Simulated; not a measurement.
# A Ge vacancy in chalcopyrite CdGeP2, 63 atoms, charge −4

Aim: the barrier for an atom's jump, from a relaxed start and a climbing-image band; single points by other levels frame it (PBEsol and HSE06).

Method: density functional theory, PAW datasets, plane waves.

### Step 1. The starting cell

63 atoms (16 Cd, 15 Ge, 32 P); a = 11.427 Å, b = 11.427 Å, c = 10.838 Å, α = 90.00°, β = 90.00°, γ = 90.01°. All atoms were shaken off their sites by about 0.02 Å along each axis. Defect site 1: (0.500, 0.500, 0.500).

The runs, in order: (2) PBEsol relaxation at the single k point (¼, ¼, ¼), on 1 × NVIDIA GB200 with 8 threads of Arm Neoverse-V2; (3) HSE06 single point at the single k point (¼, ¼, ¼), on 1 × NVIDIA GB200 with 8 threads of Arm Neoverse-V2; (4) PBEsol band at the single k point (¼, ¼, ¼), on 1 × NVIDIA GB200 with 8 threads of Arm Neoverse-V2; (5) HSE06 single point at the single k point (¼, ¼, ¼), on 1 × NVIDIA GB200 with 8 threads of Arm Neoverse-V2.

### Step 2. Relaxation of the positions (PBEsol)

The input, in.yaml:

```yaml
crystal:
  lattice:
    - [11.426898, -0.000724, -0.000256]
    - [-0.000724, 11.426898, -0.000256]
    - [-0.000241, -0.000241, 10.837873]
  atoms:
    - { symbol: Cd, position: [0.997312, 0.001015, 0.000387] }
    - { symbol: Cd, position: [0.998511, 0.502297, 0.999887] }
    - { symbol: Cd, position: [0.500986, 0.004272, 0.997409] }
    - { symbol: Cd, position: [0.504928, 0.500325, 0.000495] }
    - { symbol: Cd, position: [0.999148, 0.248522, 0.252016] }
    - { symbol: Cd, position: [0.998142, 0.752069, 0.248658] }
    - { symbol: Cd, position: [0.498749, 0.250033, 0.249654] }
    - { symbol: Cd, position: [0.498589, 0.751663, 0.246942] }
    - { symbol: Cd, position: [0.248348, 0.000993, 0.749211] }
    - { symbol: Cd, position: [0.251461, 0.500442, 0.749800] }
    - { symbol: Cd, position: [0.751698, 0.997048, 0.750218] }
    - { symbol: Cd, position: [0.756465, 0.502462, 0.752186] }
    - { symbol: Cd, position: [0.254148, 0.247973, 0.496673] }
    - { symbol: Cd, position: [0.250168, 0.747796, 0.497573] }
    - { symbol: Cd, position: [0.749967, 0.252878, 0.499796] }
    - { symbol: Cd, position: [0.751294, 0.749647, 0.500655] }
    - { symbol: Ge, position: [0.998097, 0.000487, 0.503978] }
    - { symbol: Ge, position: [0.999984, 0.502959, 0.501212] }
    - { symbol: Ge, position: [0.498731, 0.001142, 0.501673] }
    - { symbol: Ge, position: [0.251321, 0.999741, 0.247753] }
    - { symbol: Ge, position: [0.251672, 0.503867, 0.250964] }
    - { symbol: Ge, position: [0.748429, 0.995396, 0.253082] }
    - { symbol: Ge, position: [0.752144, 0.500314, 0.251526] }
    - { symbol: Ge, position: [0.251698, 0.251450, 0.000717] }
    - { symbol: Ge, position: [0.249497, 0.749581, 0.996039] }
    - { symbol: Ge, position: [0.750667, 0.248387, 0.002169] }
    - { symbol: Ge, position: [0.749668, 0.750179, 0.996761] }
    - { symbol: Ge, position: [0.000684, 0.255725, 0.752583] }
    - { symbol: Ge, position: [0.000338, 0.749292, 0.751728] }
    - { symbol: Ge, position: [0.497472, 0.247742, 0.753599] }
    - { symbol: Ge, position: [0.499454, 0.749207, 0.750268] }
    - { symbol: P, position: [0.140476, 0.122968, 0.121890] }
    - { symbol: P, position: [0.136514, 0.623156, 0.127126] }
    - { symbol: P, position: [0.637216, 0.124299, 0.123476] }
    - { symbol: P, position: [0.639007, 0.626209, 0.121622] }
    - { symbol: P, position: [0.110682, 0.122553, 0.622696] }
    - { symbol: P, position: [0.108932, 0.624962, 0.622588] }
    - { symbol: P, position: [0.610934, 0.125555, 0.626948] }
    - { symbol: P, position: [0.608591, 0.626673, 0.623437] }
    - { symbol: P, position: [0.359325, 0.375396, 0.121786] }
    - { symbol: P, position: [0.358956, 0.874354, 0.124759] }
    - { symbol: P, position: [0.858024, 0.376330, 0.126356] }
    - { symbol: P, position: [0.859486, 0.874433, 0.126187] }
    - { symbol: P, position: [0.374651, 0.112463, 0.375341] }
    - { symbol: P, position: [0.373887, 0.611492, 0.373149] }
    - { symbol: P, position: [0.875477, 0.110663, 0.374877] }
    - { symbol: P, position: [0.875837, 0.608513, 0.373189] }
    - { symbol: P, position: [0.125790, 0.388244, 0.375987] }
    - { symbol: P, position: [0.125608, 0.889130, 0.376490] }
    - { symbol: P, position: [0.626986, 0.389795, 0.372660] }
    - { symbol: P, position: [0.626504, 0.890089, 0.374952] }
    - { symbol: P, position: [0.124329, 0.359707, 0.875769] }
    - { symbol: P, position: [0.123575, 0.861213, 0.872899] }
    - { symbol: P, position: [0.624070, 0.356325, 0.871749] }
    - { symbol: P, position: [0.625872, 0.862098, 0.874338] }
    - { symbol: P, position: [0.392330, 0.374249, 0.623738] }
    - { symbol: P, position: [0.391237, 0.875734, 0.626498] }
    - { symbol: P, position: [0.887749, 0.377125, 0.625205] }
    - { symbol: P, position: [0.890596, 0.873944, 0.624004] }
    - { symbol: P, position: [0.373992, 0.136012, 0.875455] }
    - { symbol: P, position: [0.377971, 0.641791, 0.874284] }
    - { symbol: P, position: [0.873788, 0.138076, 0.873805] }
    - { symbol: P, position: [0.872353, 0.638919, 0.876850] }
  symmetry: { detect: false }
kpoints:
  mp_grid: { grid: [1, 1, 1], shift: [0.25, 0.25, 0.25] }
hamiltonian:
  xc: pbesol
total_charge: -4
scf:
  occupations: { method: fermi_dirac, width: 0.01 }
relax:
  f_tol: 0.03
  max_steps: 80
  escape_saddle: false
  adjacent_minimum: "off"
output:
  forces: true
  eigenvalues: true
  populations: true
  charged_corrections: { epsilon: 13 }
```

Started as:

```bash
> dft run in.yaml --threads 8 --pin off --max-ram 118750MiB --runs-dir r --events-out ev --progress --plain --backend cuda --devices 0, --max-vram 170GiB
```

Only the run's report was kept, not its log:

| item | value |
| --- | --- |
| plane waves | 27593 |
| k points | 1 |
| bands | 417 |
| electrons | 694 |
| SCF iterations of the last step | 7 |
| free energy (eV) | -218399.4830 |
| E at zero smearing (eV) | -218399.4830 |
| Fermi energy (eV) | 8.536 |
| largest force (eV/Å) | 0.026 on atom 31 |
| monopole term (eV) | 2.237 |

Wall time 4.4 s (1 × NVIDIA GB200 with 8 threads of Arm Neoverse-V2, shared host); peak host memory 2 GiB.

Recorded steps of the relaxation:

| accepted step | energy change (eV) | largest force component (eV/Å) | SCF cycles |
| --- | --- | --- | --- |
| 1 | 0.000 | 1.581 | 8 |
| 2 | -1.496 | 0.555 | 6 |
| 3 | -1.955 | 0.128 | 6 |
| 4 | -2.002 | 0.062 | 7 |
| 5 | -2.008 | 0.022 | 7 |

Largest shifts, less the median shift:

| atom | shift (Å) | dx | dy | dz |
| --- | --- | --- | --- | --- |
| P39 | 0.469 | -0.315 | -0.242 | -0.250 |
| P50 | 0.412 | -0.093 | 0.339 | 0.214 |
| P45 | 0.384 | 0.135 | -0.260 | 0.247 |
| P56 | 0.337 | 0.284 | 0.150 | -0.101 |
| Cd12 | 0.324 | -0.271 | 0.065 | -0.166 |
| Cd7 | 0.307 | 0.144 | 0.201 | 0.183 |
| Cd13 | 0.276 | 0.079 | 0.187 | 0.187 |
| Cd8 | 0.267 | -0.081 | -0.183 | 0.178 |

Neighbours of the vacant site, before and after:

| atom | before (Å) | after (Å) | own shift (Å) |
| --- | --- | --- | --- |
| P39 | 2.329 | 1.864 | 0.474 |
| P45 | 2.364 | 2.004 | 0.380 |
| P56 | 2.319 | 2.017 | 0.340 |
| P50 | 2.366 | 2.019 | 0.406 |
| Cd7 | 3.939 | 3.677 | 0.302 |
| Cd12 | 4.007 | 3.693 | 0.327 |
| Cd8 | 3.974 | 3.725 | 0.262 |
| Cd10 | 3.924 | 3.751 | 0.210 |

At the single k point (¼, ¼, ¼) the filled levels end at 7.976 eV and the empty ones begin at 9.095 eV, a spacing of 1.12 eV.

### Step 3. HSE06 single point

The input, in.yaml:

```yaml
crystal:
  lattice:
    - [11.426898, -0.000724, -0.000256]
    - [-0.000724, 11.426898, -0.000256]
    - [-0.000241, -0.000241, 10.837873]
  atoms:
    - { symbol: Cd, position: [0.000548, 0.000897, 0.001272] }
    - { symbol: Cd, position: [0.000557, 0.501038, 0.992025] }
    - { symbol: Cd, position: [0.501276, 0.998519, 0.009226] }
    - { symbol: Cd, position: [0.499787, 0.499702, 0.000771] }
    - { symbol: Cd, position: [0.000782, 0.251472, 0.254255] }
    - { symbol: Cd, position: [0.001771, 0.750897, 0.252050] }
    - { symbol: Cd, position: [0.511465, 0.267493, 0.265733] }
    - { symbol: Cd, position: [0.491612, 0.735572, 0.262546] }
    - { symbol: Cd, position: [0.251011, 0.000912, 0.748987] }
    - { symbol: Cd, position: [0.263570, 0.490267, 0.739893] }
    - { symbol: Cd, position: [0.748714, 0.997255, 0.748667] }
    - { symbol: Cd, position: [0.732919, 0.508073, 0.736032] }
    - { symbol: Cd, position: [0.261175, 0.264227, 0.513085] }
    - { symbol: Cd, position: [0.257581, 0.742011, 0.491675] }
    - { symbol: Cd, position: [0.738722, 0.260128, 0.490427] }
    - { symbol: Cd, position: [0.737322, 0.736925, 0.509635] }
    - { symbol: Ge, position: [0.999990, 0.000752, 0.500289] }
    - { symbol: Ge, position: [0.000092, 0.500396, 0.498790] }
    - { symbol: Ge, position: [0.500402, 0.000533, 0.499309] }
    - { symbol: Ge, position: [0.253750, 0.002726, 0.252562] }
    - { symbol: Ge, position: [0.254044, 0.514668, 0.256974] }
    - { symbol: Ge, position: [0.748319, 0.000207, 0.250711] }
    - { symbol: Ge, position: [0.750620, 0.491449, 0.252085] }
    - { symbol: Ge, position: [0.253181, 0.252070, 0.003059] }
    - { symbol: Ge, position: [0.250577, 0.749482, 0.997050] }
    - { symbol: Ge, position: [0.750320, 0.251280, 0.997396] }
    - { symbol: Ge, position: [0.748377, 0.749361, 0.998407] }
    - { symbol: Ge, position: [0.999973, 0.252481, 0.747243] }
    - { symbol: Ge, position: [0.999209, 0.748124, 0.746427] }
    - { symbol: Ge, position: [0.489835, 0.250649, 0.746549] }
    - { symbol: Ge, position: [0.509262, 0.742625, 0.738995] }
    - { symbol: P, position: [0.140605, 0.125661, 0.126928] }
    - { symbol: P, position: [0.136607, 0.625960, 0.120021] }
    - { symbol: P, position: [0.639297, 0.130104, 0.129182] }
    - { symbol: P, position: [0.642582, 0.623339, 0.127141] }
    - { symbol: P, position: [0.111607, 0.127920, 0.621635] }
    - { symbol: P, position: [0.112824, 0.622244, 0.625208] }
    - { symbol: P, position: [0.609196, 0.125168, 0.625247] }
    - { symbol: P, position: [0.581159, 0.605353, 0.599589] }
    - { symbol: P, position: [0.358770, 0.377645, 0.131356] }
    - { symbol: P, position: [0.359861, 0.870247, 0.129073] }
    - { symbol: P, position: [0.865168, 0.373512, 0.119436] }
    - { symbol: P, position: [0.859054, 0.874449, 0.124665] }
    - { symbol: P, position: [0.376806, 0.116231, 0.376379] }
    - { symbol: P, position: [0.385850, 0.588583, 0.395138] }
    - { symbol: P, position: [0.871592, 0.110995, 0.377269] }
    - { symbol: P, position: [0.874445, 0.610427, 0.373449] }
    - { symbol: P, position: [0.127793, 0.392113, 0.375163] }
    - { symbol: P, position: [0.127402, 0.891542, 0.376660] }
    - { symbol: P, position: [0.618957, 0.419357, 0.391570] }
    - { symbol: P, position: [0.623240, 0.886632, 0.374060] }
    - { symbol: P, position: [0.128440, 0.359589, 0.871397] }
    - { symbol: P, position: [0.122784, 0.859937, 0.872127] }
    - { symbol: P, position: [0.622337, 0.357087, 0.870946] }
    - { symbol: P, position: [0.621157, 0.859951, 0.875713] }
    - { symbol: P, position: [0.417328, 0.387297, 0.613581] }
    - { symbol: P, position: [0.390287, 0.874330, 0.624463] }
    - { symbol: P, position: [0.885981, 0.376292, 0.623880] }
    - { symbol: P, position: [0.886867, 0.870484, 0.619386] }
    - { symbol: P, position: [0.374941, 0.135288, 0.881595] }
    - { symbol: P, position: [0.376055, 0.640826, 0.870891] }
    - { symbol: P, position: [0.875193, 0.138983, 0.872350] }
    - { symbol: P, position: [0.869567, 0.637637, 0.868102] }
  symmetry: { detect: false }
kpoints:
  mp_grid: { grid: [1, 1, 1], shift: [0.25, 0.25, 0.25] }
hamiltonian:
  xc: hse06
total_charge: -4
scf:
  occupations: { method: fermi_dirac, width: 0.01 }
output:
  forces: true
  eigenvalues: true
  populations: true
  charged_corrections: { epsilon: 13 }
  eigenstates: { kpoints: [[0.25, 0.25, 0.25]], e_range: [-6.0, 6.0], localisation: true }
```

Started as:

```bash
> dft run in.yaml --threads 8 --pin off --max-ram 118750MiB --runs-dir r --events-out ev --progress --plain --backend cuda --devices 0, --max-vram 170GiB
```

Only the run's report was kept, not its log:

| item | value |
| --- | --- |
| plane waves | 27593 |
| k points | 1 |
| bands | 417 |
| electrons | 694 |
| SCF iterations | 25 |
| outer exchange loops | 2 |
| free energy (eV) | -220737.8597 |
| E at zero smearing (eV) | -220737.8597 |
| Fermi energy (eV) | 8.678 |
| largest force (eV/Å) | 0.426 on atom 39 |
| monopole term (eV) | 2.237 |

Wall time 27 s (1 × NVIDIA GB200 with 8 threads of Arm Neoverse-V2, shared host); peak host memory 4.6 GiB.

Spacing of the frontier levels at the single k point (¼, ¼, ¼): 1.86 eV (7.748 to 9.607 eV).

Frontier states and how far they spread:

| level (eV) | spin | filling | atoms sharing it | main element | its share | largest atom |
| --- | --- | --- | --- | --- | --- | --- |
| -0.34 | both | 2.00 | 18.7 | P | 0.72 | P39 (0.14) |
| -0.04 | both | 2.00 | 12.8 | P | 0.73 | P50 (0.20) |
| 0.00 | both | 2.00 | 15.5 | P | 0.73 | P56 (0.17) |
| 1.86 | both | 0.00 | 55.5 | P | 0.55 | – |
| 2.08 | both | 0.00 | 51.8 | P | 0.55 | – |
| 2.11 | both | 0.00 | 50.3 | P | 0.52 | – |
| 2.13 | both | 0.00 | 48.6 | P | 0.55 | – |
| 2.17 | both | 0.00 | 45.6 | P | 0.58 | – |


(Continued in part 2 of 2.)
